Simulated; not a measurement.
# FeBrCl: what a guessed cell relaxes into, part 2 of 3

Aim: relax a trial structure of FeBrCl and see where it ends.

DFT PBE, scalar-relativistic, plane waves, PAW. The steps go on from the part before.

## Step 3: A loose first relaxation

File input.yaml:

```yaml
crystal:
  lattice:
    - [3.62219686, 0.0, 0.0]
    - [-1.81109795, 3.13691479, 0.0]
    - [0.0, 0.0, 18.0]
  atoms:
    - { symbol: Fe, position: [0.0, 0.0, 0.494], spin: 4.0 }
    - { symbol: Br, position: [0.33333333, 0.66666667, 0.58602196] }
    - { symbol: Cl, position: [0.66666667, 0.33333333, 0.41397804] }
  periodic: [true, true, false]
basis:
  ecutwfc: 420
kpoints:
  mp_grid: { grid: [6, 6, 1] }
hamiltonian:
  xc: pbe
scf:
  occupations: { method: gaussian, width: 0.1 }
  lower_state_search: "off"
output:
  forces: true
  stress: true
  eigenvalues: true
  populations: true
magnetization:
  spin_polarized: true
relax:
  adjacent_minimum: "off"
  f_tol: 0.04
  max_steps: 70
  cell: { stress_2d_tol: 0.16 }
```

Started as:

```
$ dft run input.yaml --threads 1 --pin off --max-ram 2560MiB --backend cpu --events-out ev --progress --plain --runs-dir out
```

What it wrote:

```text
Warning: crystal.periodic: the lattice vector that does not repeat stood 0.000° off the slab's normal, 18.000 Å along it as the deck builds it. The run solves the slab on a vector along the normal, 29.994 Å long, with every atom where it was (on the deck's vector they left 14.90 Å outside them, and the widest stretch free of ions among them is 1.66 Å). A fractional position that the run reports is one of the run's cell, which starts as this one, and not of the deck's: it goes into a deck with that cell's vectors. The slab on that cell runs as it stands in a deck that lists each atom with its symbol and moment, types crystal.periodic and leaves out crystal.checkpoint, crystal.saddle_side, crystal.structure_sha256, crystal.space_group, crystal.setting, crystal.reduce_to_primitive, crystal.supercell, crystal.defects and each atom's wyckoff. Where those keys changed the vectors of the plane, lay the indices of each lattice_plane and lattice_line anew on these rows. Along the normal they count this vector already. An outside_sphere can name other atoms there (type this run's as sites). In the order of the run's atom list the slab is: crystal.lattice: [[3.62219686, 0.0, 0.0], [-1.81109795, 3.13691479, 0.0], [0.0, -0.0, 29.993581119999998]]; position: [0.0, 0.0, 0.29646343210650267]; position: [0.33333333, 0.66666667, 0.3516884241930761]; position: [0.6666666700000001, 0.33333333, 0.24843998088081587];
Warning: the atoms were moved onto the symmetric positions of the space group found under crystal.symmetry.tolerance 1.0e-5 (fractional; no operation is sought that the atoms, as they stand in a round, miss by more than twice it, and no atom is moved by as much as it), and the run uses the moved positions. Before a round's move an operation carried an atom to 3.62e-8 Å from where it should land, the largest such distance. Atom 1 (counting from 0) moved farthest, by 2.09e-8 Å; the longest move in fractions of the cell, of whichever atom, is 4.7e-4 of the tolerance, in 1 round. To run the atoms as typed, lower crystal.symmetry.tolerance until the operations that they miss are no longer found, or set crystal.symmetry.detect: false (a key that needs symmetry detection or time reversal refuses this as the deck is read). The cell that the run holds for the slab and the positions used, fractions of it, in the order of the run's atom list, to be typed as slab_cell_height_set says: crystal.lattice: [[3.622197028431433, -2.7712812914377207e-7, 0.0], [-1.8110982742157165, 3.13691478269819, 0.0], [0.0, 0.0, 29.993581119999998]]; position: [0.0, 0.0, 0.29646343210650267]; position: [0.33333333333333337, 0.6666666666666666, 0.3516884241930761]; position: [0.6666666666666667, 0.3333333333333333, 0.24843998088081587]; The lattice was moved too: crystal.lattice misses the space group found at crystal.symmetry.tolerance 1.0e-5 in a digit that the deck types, which is why this is a warning: making the lattice exact moves one of its numbers by a whole unit of that number's last typed decimal, or more. The operation that it misses by the most changes a squared length by the fraction 3.14e-7. The run uses the lattice that is a stretch of the typed one, with no rotation, onto the one that keeps every operation to a double's rounding (on a very oblique basis the stretch itself rounds by more); the deck's lattice vector that moved farthest moved by 3.24e-7 Å. To run the lattice as typed, set crystal.symmetry.tolerance under 8.06e-9, the least fraction by which an operation that the lattice misses changes a squared length (the same key also sets how far an atom may lie from its image, so lowering it can lose operations that the atoms keep only within it), or set crystal.symmetry.detect: false, as for the atoms. crystal.lattice made exact, in Å and degrees: [[3.622197028431433, -2.7712812914377207e-7, 0.0], [-1.8110982742157165, 3.13691478269819, 0.0], [0.0, 0.0, 29.993581119999998]]. It is of the cell that the run set for the slab: pasted over the deck's crystal.lattice together with the atoms' positions on it (this notice's atoms.positions_frac where the atoms moved, else slab_cell_height_set's deck.positions_frac) it runs the same cell (given as lengths and angles, that cell in the form's own orientation, a rigid turn of the misfit's size from the one run here, for which a checkpoint.post_process_only pass over this run's state can be refused: where this run relaxes nothing, give such a pass this deck's own crystal.lattice, as typed; behind a relaxation, as crystal.lattice, the state's own cell, identity.cell in its checkpoint.json), and a matrix so pasted ends this notice, except on a very skew basis of the lattice, where the rounding of the pasted numbers themselves can read as a misfit: the cell is then moved again, and that move is told again. The lattice as run is in this notice's lattice.as_run_ang field (Run.prep()["deck_notices"] in Python, the deck_notice line of an events file, deck_notices of dft run --dry-run=json, or deck_notices in record.json in the deck's checkpoint.write directory).
Warning: RAYON_NUM_THREADS=1 ignored (pool sized by the plan → 1); use --threads N
crystal.periodic: the lattice vector that does not repeat stood 0.000° off the slab's normal, 18.000 Å along it as the deck builds it. The run solves the slab on a vector along the normal, 29.994 Å long, with every atom where it was (on the deck's vector they left 14.90 Å outside them, and the widest stretch free of ions among them is 1.66 Å). A fractional position that the run reports is one of the run's cell, which starts as this one, and not of the deck's: it goes into a deck with that cell's vectors. The slab on that cell runs as it stands in a deck that lists each atom with its symbol and moment, types crystal.periodic and leaves out crystal.checkpoint, crystal.saddle_side, crystal.structure_sha256, crystal.space_group, crystal.setting, crystal.reduce_to_primitive, crystal.supercell, crystal.defects and each atom's wyckoff. Where those keys changed the vectors of the plane, lay the indices of each lattice_plane and lattice_line anew on these rows. Along the normal they count this vector already. An outside_sphere can name other atoms there (type this run's as sites). In the order of the run's atom list the slab is: crystal.lattice: [[3.62219686, 0.0, 0.0], [-1.81109795, 3.13691479, 0.0], [0.0, -0.0, 29.993581119999998]]; position: [0.0, 0.0, 0.29646343210650267]; position: [0.33333333, 0.66666667, 0.3516884241930761]; position: [0.6666666700000001, 0.33333333, 0.24843998088081587];
Engine: dft, x86_64-unknown-linux-gnu
Pseudopotentials: kind: paw
Pseudopotential: Fe, paw, valence charge 16, recommended cutoff 420 eV (normal), Fe.paw
Pseudopotential: Br, paw, valence charge 7, recommended cutoff 420 eV (normal), Br.paw
Pseudopotential: Cl, paw, valence charge 7, recommended cutoff 420 eV (normal), Cl.paw
Functional definition: PBE
  parameter kappa = 0.804
  parameter beta = 0.06672455060314922
  exchange = pbe_x(kappa = kappa, mu = beta*pi^2/3)
  correlation = pbe_c(beta = beta)
Crystal: 3 atoms, lattice volume = 340.803 Å³
Basis set: ecut = 420 eV, 6593 PW (Γ), exchange–correlation on 50×50×432 points (8 copies of the dense FFT grid, shifted against one another)
Bands: 21, of which v1, the nominal top of the filled ones, is band 15 counted from 1 (14 counted from 0)
Symmetry: 6 space group operations
Space group: P3m1 (ITA 156), of the structure as read, at distance tolerance 7.0e-5 Å
Magnetic group: BNS 156.49 (UNI 1279), of the structure as read, at distance tolerance 7.0e-5 Å
k-points: 7 of 36 (time reversal used)
Non-local potential: Fe, projectors of the file, l = 0: 3, l = 1: 2, l = 2: 3, l = 3: 1
Non-local potential: Br, projectors of the file, l = 0: 2, l = 1: 2, l = 2: 2
Non-local potential: Cl, projectors of the file, l = 0: 2, l = 1: 2, l = 2: 2
PAW form: soft (Blöchl's): semilocal exchange-correlation on the pseudo side does not see the compensation charge
PAW one-centre angular grid: Fe, 590 points (default); XC on 64 Gauss nodes
PAW one-centre angular grid: Br, 110 points (default); XC on 64 Gauss nodes
PAW one-centre angular grid: Cl, 110 points (default); XC on 64 Gauss nodes
Initial density: superposition of atomic densities (neutral atoms: chi_scale 0, normalization atom)
Starting moments: Σ|m| = 4 μB on 1 of 3 sites
Initial wavefunctions: pseudopotential atomic-orbital guess
Functional: x = pbe(κ = 0.804, μ = 0.2195149727645171), c = pbe(β = 0.06672455060314922)
iter 1 solved again at ethr=1.46e-3 eV; its pass at ethr=3.10e-3 eV (dr2=4.37e-1 eV) is discarded
SCF iter   1: F=—  HF=-8344.806439 eV  |F-HF|=—  |Δ(HF+E_count)|=         —  Δρ=7.81e-3 (↑7.24e-3 ↓7.81e-3)  dr2=4.33e-1  dr2_m=5.57e-2  M=4.000 μB ∫|m|=4.011 μB  β_m=0.30  ethr=1.46e-3  ⟨swp⟩=1.0  Hψ=2826  notcnv=0
Mixer restart at iter 1: flushing history
preconditioner: auto → LDOS  [metal: Δε(μ)=0.072 eV  Ē_g=9.815 eV  σ=0.100 eV  W_gap=0.37  n_scr=16 (ndim 8)  ℏωp=9.4 eV  f_vac=0.771  D(μ)=3.01/eV (n_scr^D=12)]
spin=Collinear: LDOS preconditioning applied to the charge; magnetization (m = ρ↑ − ρ↓) channel mixes plain (no charge-response kernel on spin).
spin-set hold released at iteration 1 (the charge has settled, or the pull on large starting moments outlasts its swing): the magnetisation degrees of freedom join the quasi-Newton model from the next iteration; the mixer history was flushed
SCF iter   2: F=—  HF=-8344.750027 eV  |F-HF|=—  |Δ(HF+E_count)|=   5.64e-2  Δρ=5.00e-3 (↑4.15e-3 ↓5.00e-3)  dr2=1.22e-1  dr2_m=2.66e-2  M=4.000 μB ∫|m|=4.015 μB  β_m=0.48  ethr=1.44e-3  ⟨swp⟩=4.1  Hψ=528  notcnv=0
SCF iter   3: F=—  HF=-8344.771891 eV  |F-HF|=—  |Δ(HF+E_count)|=   2.19e-2  Δρ=2.25e-3 (↑1.18e-3 ↓2.25e-3)  dr2=7.91e-3  dr2_m=4.99e-3  M=4.000 μB ∫|m|=4.023 μB  β_m=0.73  ethr=4.06e-4  ⟨swp⟩=3.9  Hψ=730  notcnv=0  defer=1
SCF iter   4: F=—  HF=-8344.786675 eV  |F-HF|=—  |Δ(HF+E_count)|=   1.48e-2  Δρ=1.23e-3 (↑2.09e-4 ↓1.23e-3)  dr2=1.44e-3  dr2_m=1.29e-3  M=4.000 μB ∫|m|=4.030 μB  β_m=0.87  ethr=2.64e-5  ⟨swp⟩=2.4  Hψ=668  notcnv=0  defer=5
SCF iter   5: F=—  HF=-8344.789568 eV  |F-HF|=—  |Δ(HF+E_count)|=   2.89e-3  Δρ=8.09e-4 (↑1.46e-4 ↓8.09e-4)  dr2=1.05e-3  dr2_m=5.60e-4  M=4.000 μB ∫|m|=4.030 μB  β_m=0.93  ethr=4.79e-6  ⟨swp⟩=2.8  Hψ=576  notcnv=0  defer=7
SCF iter   6: F=—  HF=-8344.791484 eV  |F-HF|=—  |Δ(HF+E_count)|=   1.92e-3  Δρ=6.29e-4 (↑1.71e-4 ↓6.29e-4)  dr2=5.65e-4  dr2_m=3.53e-4  M=4.000 μB ∫|m|=4.031 μB  β_m=0.83  ethr=3.50e-6  ⟨swp⟩=2.7  Hψ=591  notcnv=0  defer=7
SCF iter   7: F=—  HF=-8344.791735 eV  |F-HF|=—  |Δ(HF+E_count)|=   2.51e-4  Δρ=8.64e-5 (↑8.64e-5 ↓8.49e-5)  dr2=5.18e-5  dr2_m=5.83e-6  M=4.000 μB ∫|m|=4.030 μB  β_m=0.83  ethr=1.88e-6  ⟨swp⟩=2.6  Hψ=536  notcnv=0  defer=7
SCF iter   8: F=—  HF=-8344.791812 eV  |F-HF|=—  |Δ(HF+E_count)|=   7.73e-5  Δρ=3.25e-5 (↑3.02e-5 ↓3.25e-5)  dr2=7.75e-6  dr2_m=7.30e-7  M=4.000 μB ∫|m|=4.029 μB  β_m=0.81  ethr=1.73e-7  ⟨swp⟩=3.3  Hψ=618  notcnv=0  defer=7
SCF iter   9: F=—  HF=-8344.791813 eV  |F-HF|=—  |Δ(HF+E_count)|=   8.01e-7  Δρ=1.58e-5 (↑6.58e-6 ↓1.58e-5)  dr2=8.35e-7  dr2_m=2.02e-7  M=4.000 μB ∫|m|=4.029 μB  β_m=0.70  ethr=2.58e-8  ⟨swp⟩=2.8  Hψ=568  notcnv=0  defer=7
SCF iter  10: F=-8344.791814 eV  HF=-8344.791814 eV  |F-HF|=2.01e-7  |Δ(HF+E_count)|=   6.44e-7  Δρ=1.88e-6 (↑1.60e-6 ↓1.88e-6)  dr2=1.48e-8  dr2_m=5.47e-9  M=4.000 μB ∫|m|=4.029 μB  ethr=3.33e-10  ⟨swp⟩=11.1  Hψ=1922  notcnv=0
SCF 1 converged in 10 iterations: F = -8344.791814 eV  dr2 = 1.48e-8
relax step   1: F+E_penalty+E_count = -8344.79181388 eV  Δ(F+E_penalty+E_count) = +0.000e0 eV  max|allowed force component| = 6.466e-1 eV/Å  Δτ_max = 0.0000 Å  P = -1.068 N/m  Ω = 340.803 Å³  fix = [c, alpha, beta]  reactions: c -0.000 N/m  (10 SCF iters, dr2 threshold 1.00e-7 eV, accepted)
[... 22 lines left out ...]
relax step   2: F+E_penalty+E_count = -8344.83335380 eV  Δ(F+E_penalty+E_count) = -4.154e-2 eV  max|allowed force component| = 5.211e-1 eV/Å  Δτ_max = 0.1758 Å  P = +0.624 N/m  Ω = 347.238 Å³  energy of the carried Pulay correction = -2.062e-4 eV  fix = [c, alpha, beta]  reactions: c +0.000 N/m  (11 SCF iters, dr2 threshold 3.00e-7 eV, accepted)
[... 18 lines left out ...]
relax step   3: F+E_penalty+E_count = -8344.85653955 eV  Δ(F+E_penalty+E_count) = -2.319e-2 eV  max|allowed force component| = 7.629e-2 eV/Å  Δτ_max = 0.0695 Å  P = -0.146 N/m  Ω = 345.025 Å³  energy of the carried Pulay correction = -1.357e-4 eV  fix = [c, alpha, beta]  reactions: c -0.000 N/m  (10 SCF iters, dr2 threshold 3.00e-7 eV, accepted)
[... 16 lines left out ...]
relax step   4: F+E_penalty+E_count = -8344.85702776 eV  Δ(F+E_penalty+E_count) = -4.882e-4 eV  max|allowed force component| = 3.885e-2 eV/Å  Δτ_max = 0.0053 Å  P = -0.071 N/m  Ω = 344.839 Å³  energy of the carried Pulay correction = -1.298e-4 eV  fix = [c, alpha, beta]  reactions: c -0.000 N/m  (8 SCF iters, dr2 threshold 3.00e-7 eV, accepted)
[... 19 lines left out ...]
relax step   5: F+E_penalty+E_count = -8344.85716181 eV  Δ(F+E_penalty+E_count) = -1.340e-4 eV  max|allowed force component| = 3.886e-2 eV/Å  Δτ_max = 0.0000 Å  P = -0.072 N/m  Ω = 344.839 Å³  fix = [c, alpha, beta]  reactions: c -0.000 N/m  stress off target by 7.17e-2 N/m on what of the cell is left free  SCF on the basis re-selected at this cell (its energy is not comparable with the rows above)  (10 SCF iters)
basis re-selected at this cell: Δ(F+E_penalty+E_count) = -1.340e-4 eV, ΔP = -0.001 N/m vs the last step (what re-selecting the basis moved, of the pressure what is left beyond the Pulay correction that the steps carried, after the strain that the cell walked since its last selection, with what the two solves' SCF thresholds leave and, on support functions, any second-order correction that the steps lacked; it is no measure of the basis error at this ecutwfc). This SCF's stress stands 7.17e-2 N/m from its target on what of the cell is left free (relax.cell.stress_2d_tol is 1.60e-1 N/m) and its largest allowed force component is 3.89e-2 eV/Å (relax.f_tol is 4.00e-2 eV/Å): within both
SCF converged after 10 iterations
an eigenvalue changed by more than its tolerance at an iteration that met the thresholds in force, so the SCF went on 2 times, its first undamped step at iteration 9: the last check found none over its tolerance
Magnetization: 4.0000 μB (17.0000 up, 13.0000 down)
Absolute magnetization: 4.0234 μB (∫|ρ↑−ρ↓|, with the PAW one-centre terms)
Spin contamination: 0.0139 ħ² per cell (⟨S²⟩ above its minimum at these occupations)
Per-site moments (μB) at R_I (Å): [(3.468700378399277, 1.028763462462303), (0.16865834838312313, 1.0762524734952834), (0.14422741439470171, 1.028763462462303)]
Free energy (F): -8344.857162 eV
Harris-Foulkes:  -8344.857162 eV  (|F-HF|=1.82e-11)
Internal energy: -8344.837448 eV  (E = F + TS)
E sigma→0 (E₀):  -8344.847305 eV
Entropy (-TS):   -0.019713 eV (-6.571 meV/atom)
Fermi energy:    -5.329845 eV
--- Per-component energies (eV) ---
  E_band       = -781.138707
  E_kinetic    = 633.870414
  E_local      = -47664.172012  (includes V_loc(G=0)·N_el)
  E_nonlocal   = 329.941423
  E_hartree    = 23302.851716
  E_xc         = -484.729703
  E_vxc        = -371.008728  (∫ρ·V_xc dr)
  E_paw        = -4277.861191  (= ΣΔE_a)
  E_vpaw       = -315.474341  (= ΣTr[D̂ρ^β])
  E_aug_tail   = 0.000931  (compensation charges beyond the density's cutoff)
  E_ewald      = 19815.260975
  E_smearing   = -0.019713  (= −TS)
  E_closure    = -0.000000  (closes the sum)
  Σ components = -8344.857162   (vs F -8344.857162, Δ=0.00e0)
--- Forces (eV/Å), atoms counted from 1 ---
  atom   1  Fe     0.00000000     0.00000000    -0.03885827
  atom   2  Br    -0.00000000     0.00000000     0.00678155
  atom   3  Cl     0.00000000     0.00000000     0.03207689
  max |Σ_I F_I| component: 1.75e-7 eV/Å
--- 2D stress c σ (N/m, compression-positive) ---
       -0.071704       0.000000       0.000000
        0.000000      -0.071704      -0.000000
        0.000000      -0.000000      -0.000000
  P = ½ c Tr σ = -0.0717 N/m
--- Band table (eV; the first three rows and the last of 14) ---
  k-point 0 ↑: bands = ["-94.8911", "-61.0200", "-60.9067", "-60.9067", "-21.6279", "-20.9127", "-11.1492", "-10.1838", "-10.1838", "-8.4521", "-8.4120", "-8.4120", "-8.2381", "-7.7382", "-7.7382", "-6.1862", "-6.1862", "-2.2829", "-0.8758 (-0.8759°)", "-0.3018", "-0.0432"]
  k-point 1 ↑: bands = ["-94.8910", "-61.0199", "-60.9077", "-60.9070", "-21.4841", "-20.8334", "-10.9551", "-10.4257", "-10.1358", "-9.1822", "-8.6595", "-8.4313", "-8.1846", "-7.7757", "-7.6810", "-6.8281", "-6.3083", "-1.4412 (-1.4412°)", "-0.2461 (-0.2471°)", "0.1899", "0.4405"]
  k-point 2 ↑: bands = ["-94.8909", "-61.0197", "-60.9096", "-60.9075", "-21.1789", "-20.6577", "-11.0764", "-10.6032", "-10.0761", "-10.0025", "-8.8552", "-8.7741", "-8.4902", "-7.9555", "-7.9492", "-6.7981", "-6.3680", "-1.1664", "-0.1523 (-0.1523°)", "0.9245", "1.3214"]
  k-point 6 ↓: bands = ["-90.9030", "-57.0541", "-57.0401", "-57.0400", "-20.7679", "-20.2824", "-10.5766", "-10.3089", "-10.0849", "-9.3365", "-8.8266", "-8.6038", "-5.1421", "-5.0613", "-4.9152", "-4.0445", "-3.8716", "0.0585", "1.5693", "1.7199", "3.0152"]
  ° read free of the cell's end (the report's vacuum.weakly_bound_levels)
--- Relaxed structure (4 steps of the walk, 4 accepted, 1 SCFs on fresh bases) ---
  F+E_penalty+E_count = -8344.85716181 eV   max|allowed force component| = 3.886e-2 eV/Å   (the final SCF, on the basis selected at the relaxed cell)
  cell:  # Å, volume = 344.8392 Å³
    - [3.6435841868324523, -2.787644242293634e-7, 3.844421283402909e-83]
    - [-1.821791851999153, 3.155436606006382, -1.8777335877928983e-82]
    - [3.1833695421899087e-82, -1.6116013059073238e-81, 29.993581119999998]
  atoms:
    - { symbol: Fe, position: [1.249284290970346e-19, 4.164281215160869e-20, 0.2965993243922225] }
    - { symbol: Br, position: [0.3333333333333334, 0.6666666666666666, 0.34805773402793233] }
    - { symbol: Cl, position: [0.6666666666666667, 0.33333333333333337, 0.25193477876023984] }
--- Löwdin populations: 3 sites ---
  site symbol       q [e]    m [muB]
     0     Fe     15.0223     3.5273
     1     Br      7.3558     0.2683
     2     Cl      7.4449     0.2107
  spilling = 0.005901 (of n_electrons = 30.000000)
```

Wall time 3.4 min (1 thread of Intel Xeon at 2.50GHz (Skylake/Cascade Lake), shared host); peak memory 0.57 GiB.

Relaxation path:

```csv
step,energy from step 1 (eV/cell),largest force component (eV/Å),area (Å²)
1,0.0000,0.6466,11.363
2,-0.0415,0.5211,11.577
3,-0.0647,0.0763,11.503
4,-0.0652,0.0389,11.497
5,-0.0653,0.0389,11.497
```

Step 1 is the start. The plane-wave basis is chosen anew at step 5, where the geometry repeats and the energy can jump. The program itself set the box along c to 30.0 Å, to cut off the images.

```csv
,before,after
a (Å),3.622,3.644
b (Å),3.622,3.644
γ (°),120.0,120.0
area (Å²/atom),3.79,3.83
thickness between outermost nuclei (Å),3.10,2.88
shortest distance (Å),2.539,2.494
layer group,p3m1 (No. 69),p3m1 (No. 69)
```

By site:

```csv
atom,moment in the atom's sphere (μB),Löwdin electrons
Fe1,3.47,15.02
Br2,0.17,7.36
Cl3,0.14,7.44
```

The Löwdin counts miss 0.18 of the 30 electrons, which the atomic orbitals do not span, so they are no charges.

(Part 2 of 3 ends here.)
